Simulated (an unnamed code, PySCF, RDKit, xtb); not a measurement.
# CH5SiTe+: from the formula to a structure

Only the formula CH5SiTe+ is given (charge +1). Aim: find the structure of lowest free energy at 298.15 K, then its properties.

The funnel: GFN2-xTB relaxations, single points with a density functional, relaxations at PBE0-D3(BJ)/def2-SVP, harmonic vibrations, and a last energy at a higher level. All values are calculated.

8 further runs of the same task are left out: 8 set aside as unsound or not needed.

**1. Drawing up candidates**

All bonding patterns within simple valence rules are listed by program: one Lewis structure each, at most two rings and one unusual centre or charged pair. O–O, O–halogen and N–halogen bonds and N–N–N chains are not drawn. That gives 16 candidates.

c154 [SiH2+]C[TeH]; c357 C1[SiH2][TeH+]1; c417 [SiH]C[TeH2+] (triplet); c432 [SiH2]=C[TeH2+]; c443 C[TeH]=[SiH+]; c524 [SiH3]C=[TeH+]; c569 C=[SiH][TeH2+]; c627 C=[Te+][SiH3]; c638 C[Si][TeH2+] (triplet); c644 C[Te+]=[SiH2]; c655 C[SiH]=[TeH+]; c758 [CH+]=[TeH][SiH3]; c873 [SiH]C[TeH2+]; c883 C[Si][TeH2+]; c937 [CH2+][SiH2][TeH]; c986 C=[TeH][SiH2+].

Candidates are built by distance geometry, with a force field where one applies, in up to four conformers (letters a to d). 10 starts with atoms placed at random are added, to find patterns that the rules miss.

**2. First filter: tight binding**

All 28 starts are relaxed the same way. One of them, c208 (atoms placed at random), in full:

File start.xyz:

```xyz
8
c208
C     -1.463870     0.449030     1.738430
Si     1.170770    -0.908270    -1.401840
Te     0.767020    -0.442660     1.947320
H      1.007480     0.833430    -0.410390
H     -0.696340    -0.917210    -0.972530
H     -1.491940    -0.982450     1.179700
H     -0.796380     0.338180     0.915620
H      0.877480    -1.377350    -0.274460
```

Started as:

```bash
xtb start.xyz --gfn 2 --opt --chrg 1
```

The program printed, cut to the lines that bear on the results:

```text
* xtb version 6.7.1
[...]
          :  # basis functions                  29          :
[...]
          :  # electrons                        18          :
[...]
          :  Hamiltonian                  GFN2-xTB          :
[...]
          :  net charge                          1          :
          :  unpaired electrons                  0          :
[...]
   *** convergence criteria satisfied after 31 iterations ***
[...]
   *** GEOMETRY OPTIMIZATION CONVERGED AFTER 38 ITERATIONS ***
[...]
   *** convergence criteria satisfied after 3 iterations ***
[...]
         ::                     SUMMARY                     ::
         :::::::::::::::::::::::::::::::::::::::::::::::::::::
         :: total energy              -9.023339680786 Eh    ::
         :: gradient norm              0.000529561791 Eh/a0 ::
         :: HOMO-LUMO gap              2.109937516450 eV    ::
         ::.................................................::
         :: SCC energy                -9.107206821182 Eh    ::
         :: -> isotropic ES            0.112855978678 Eh    ::
         :: -> anisotropic ES         -0.011757266357 Eh    ::
         :: -> anisotropic XC         -0.003769939689 Eh    ::
         :: -> dispersion             -0.004013745408 Eh    ::
         :: repulsion energy           0.083867140396 Eh    ::
         :: add. restraining           0.000000000000 Eh    ::
         :: total charge               1.000000000000 e     ::
         :::::::::::::::::::::::::::::::::::::::::::::::::::::
[...]
         9        2.0000           -0.5971452             -16.2491 (HOMO)
        10                         -0.5196064             -14.1392 (LUMO)
[...]
          | TOTAL ENERGY               -9.023339680786 Eh   |
          | GRADIENT NORM               0.000529561791 Eh/α |
          | HOMO-LUMO GAP               2.109937516450 eV   |
           -------------------------------------------------
[...]
```

**3. What the search left**

28 of the 28 relaxations converged; 10 ended on a minimum already found. 18 distinct structures remain:

```
label             start               SMILES after     spin  energy (kcal/mol)           note
c655a             drawn              C[SiH]=[TeH+]  singlet                0.0               
c644a             drawn              C[Te+]=[SiH2]  singlet                7.8               
c883a             drawn               C[Si][TeH2+]  singlet               10.3               
c937a  drawn and random            C1[SiH2][TeH+]1  singlet               17.6  bonds changed
c443a             drawn          [CH3][TeH][SiH] ‡  singlet               17.9               
c627a  drawn and random              C=[Te+][SiH3]  singlet               34.2               
c569a             drawn             C=[SiH][TeH2+]  singlet               35.8               
c873a  drawn and random       [CH2]1[SiH][TeH2]1 ‡  singlet               43.4  bonds changed
c432a  drawn and random            [SiH2]=C[TeH2+]  singlet               45.7               
 c373            random  [CH2]1[Si][TeH]1.[H][H] ‡  singlet               47.9     fell apart
 c712            random       [CH2]1[SiH][TeH2]1 ‡  singlet               49.5               
c524a             drawn             [SiH3]C=[TeH+]  singlet               51.6               
 c534  random and drawn             [SiH3]C=[TeH+]  singlet               53.0               
c638a             drawn               C[Si][TeH2+]  triplet               58.5               
c986a             drawn             C=[TeH][SiH2+]  singlet               61.7               
 c093            random    [CH2][Te][SiH].[H][H] ‡  singlet               75.2     fell apart
c417b             drawn        [CH2][SiH].[TeH2] ‡  triplet               83.2  loosely bound
 c080            random     C1=[SiH][TeH+]1.[H][H]  singlet               84.6     fell apart
```

‡ marks the bonded skeleton alone, with all bonds drawn single: no Lewis structure was assigned that passes a check against the bond lengths.

GFN2-xTB has no spin polarisation, so it can't rank spin states and is rough for open shells.

**4. Single points on the low minima**

A choice of the minima (the low ones first, few conformers of a pattern, up to a cap) and the lowest that fell apart get a single point at r2SCAN-D4/def2-SVP on the tight-binding geometry, and one at HF/STO-3G for comparison. The lowest singlets are also tried as triplets at the same geometry (label ending in t). The first, c655a:

File input.yaml:

```yaml
crystal:
  periodic: [false, false, false]
  atoms:
    - {symbol: C, position_ang: [-0.039562, 0.863625, 0.700950]}
    - {symbol: Si, position_ang: [-0.312335, -0.930944, 1.203467]}
    - {symbol: Te, position_ang: [1.016478, -2.143483, 2.881431]}
    - {symbol: H, position_ang: [-0.138354, 1.532170, 1.558176]}
    - {symbol: H, position_ang: [-0.757058, 1.187030, -0.054923]}
    - {symbol: H, position_ang: [0.961555, 1.009715, 0.290424]}
    - {symbol: H, position_ang: [-1.378243, -1.695971, 0.570942]}
    - {symbol: H, position_ang: [1.910993, -0.802246, 3.128576]}
basis:
  gaussian: {orbitals: def2-SVP}
total_charge: 1
hamiltonian: {xc: r2scan, dispersion: d4}
scf: {lower_state_search: off}
```

Started as:

```bash
dft run input.yaml --threads 2 --pin off --max-ram 4350MiB --events-out events.jsonl --progress --plain --runs-dir runs
```

The program printed, cut to the lines that bear on the results:

```text
Warning: RAYON_NUM_THREADS=2 ignored (pool sized by the plan → 2); use --threads N
Functional definition: r2SCAN
  name "r2SCAN"
[...]
964 factors; their error is unknown
[...]
mean field -16280.04896188 eV, -598.2807643357 hartree, gradient 9.4e-6 eV, S^2 0.000000; 0 other end points of the search recorded, 0 dependent functions left out
reference -16280.04897112 eV, -598.2807646751 hartree; 24, 24 occupied and 59, 59 virtual orbitals, 964 factors
Total energy: -16280.08446414 eV, -598.2820690197 hartree
Checks for a lower state left out: stability, starts, cluster_reference, orbital_swaps, neighbouring_geometries, increment
```

Wall time 1.1 s (2 threads of Intel Xeon at 2.70GHz, shared host).

Relative energies in kcal/mol, each column from its lowest structure that stays in one piece:

```
 label                     SMILES     spin  GFN2-xTB  HF/STO-3G  r2SCAN-D4/def2-SVP
 c655a              C[SiH]=[TeH+]  singlet       0.0        0.0                 0.0
 c644a              C[Te+]=[SiH2]  singlet       7.8        9.5                12.9
 c937a            C1[SiH2][TeH+]1  singlet      17.6       19.1                15.4
 c883a               C[Si][TeH2+]  singlet      10.3       25.1                35.1
 c443a          [CH3][TeH][SiH] ‡  singlet      17.9       31.8                44.0
c655at              C[SiH]=[TeH+]  triplet         –          –                57.3
c644at              C[Te+]=[SiH2]  triplet         –          –                58.9
  c373  [CH2]1[Si][TeH]1.[H][H] ‡  singlet      47.9       64.2                60.9
c937at            C1[SiH2][TeH+]1  triplet         –          –               103.0
```

‡ marks the bonded skeleton alone, with all bonds drawn single: no Lewis structure was assigned that passes a check against the bond lengths.

[end of part 1 of 3]
